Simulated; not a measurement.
This script makes the interaction energy of a dimer with the counterpoise correction of CH4BN, SMILES BN=C with the DFT code, driven from Python.

`run_dimer.py`
```python
# -*- coding: utf-8 -*-
"""Binding of a CH4BN dimer at a trial geometry."""

import dft as az

BASIS = "def2-SVP"
LEVEL = "mp2"

FIRST = [
    ("B", (-0.9732, 0.2404, -0.6315)),
    ("N", (-0.1429, -0.7277, 0.0515)),
    ("C", (0.9177, -0.3879, 0.6313)),
    ("H", (-1.9401, -0.0603, -1.1783)),
    ("H", (-0.7289, 1.4244, -0.6805)),
    ("H", (1.5509, -1.1346, 1.1296)),
    ("H", (1.3168, 0.6457, 0.6777)),
]
SECOND = [
    ("B", (0.4132, 3.0745, -3.1138)),
    ("N", (0.4643, 4.4837, -3.4374)),
    ("C", (-0.4958, 5.2504, -3.1786)),
    ("H", (1.2806, 2.3588, -3.3582)),
    ("H", (-0.5243, 2.5411, -2.5656)),
    ("H", (-0.4543, 6.3148, -3.4471)),
    ("H", (-1.4465, 4.9428, -2.6977)),
]

def energy(atoms, ghosts=()):
    molecule = az.Crystal.molecule()
    for symbol, xyz in atoms:
        molecule = molecule.atom(symbol, xyz)
    calc = (
        molecule.calculation()
        .basis(gaussian=BASIS)  # atom-centred Gaussian functions
        .correlation(LEVEL)  # correlation on top of the mean field
    )
    deck = calc.input()
    if ghosts:
        deck = deck.set(az.key.basis.gaussian.ghost_atoms, [{"symbol": s, "position_ang": list(xyz)} for s, xyz in ghosts])
    return az.Session.from_dict(deck).plan().execute().report["free_energy_ev"]


def main():
    # ghost atoms carry the functions of the partner
    both = energy(FIRST + SECOND)
    alone = energy(FIRST) + energy(SECOND)
    ghosted = energy(FIRST, SECOND) + energy(SECOND, FIRST)
    print(f"dimer {both:.6f} eV")
    print(f"interaction, uncorrected   {23.060548 * (both - alone):8.3f} kcal/mol")
    print(f"interaction, counterpoise  {23.060548 * (both - ghosted):8.3f} kcal/mol")
    print(f"basis-set superposition    {23.060548 * (alone - ghosted):8.3f} kcal/mol")


if __name__ == "__main__":
    main()
```

How large is the interaction at this pose, and how much of it is basis-set superposition?

Uncorrected it is 0.668 kcal/mol, with the counterpoise correction 1.105 kcal/mol; the difference, 0.44 kcal/mol, is the superposition error. In this basis both values are repulsive.

The output:

```console
$ python run_dimer.py
dimer -6507.768812 eV
interaction, uncorrected      0.668 kcal/mol
interaction, counterpoise     1.105 kcal/mol
basis-set superposition       0.437 kcal/mol
```

What to keep in mind:
- Total energies depend on the basis set; only differences at equal settings carry meaning.
- The dimer is a generated trial pose of unrelaxed monomers, not a minimum, so the figure is no binding energy, and the basis set is small.
- Run time: 4 s on 1 thread of Intel(R) Xeon(R) 6975P-C (Granite Rapids), with other jobs on the host, peak memory 0.27 GiB.

(A comment or docstring line of the script was reworded after the run, the code is as it ran; lines on the test bed's own set-up are left out of the output.)
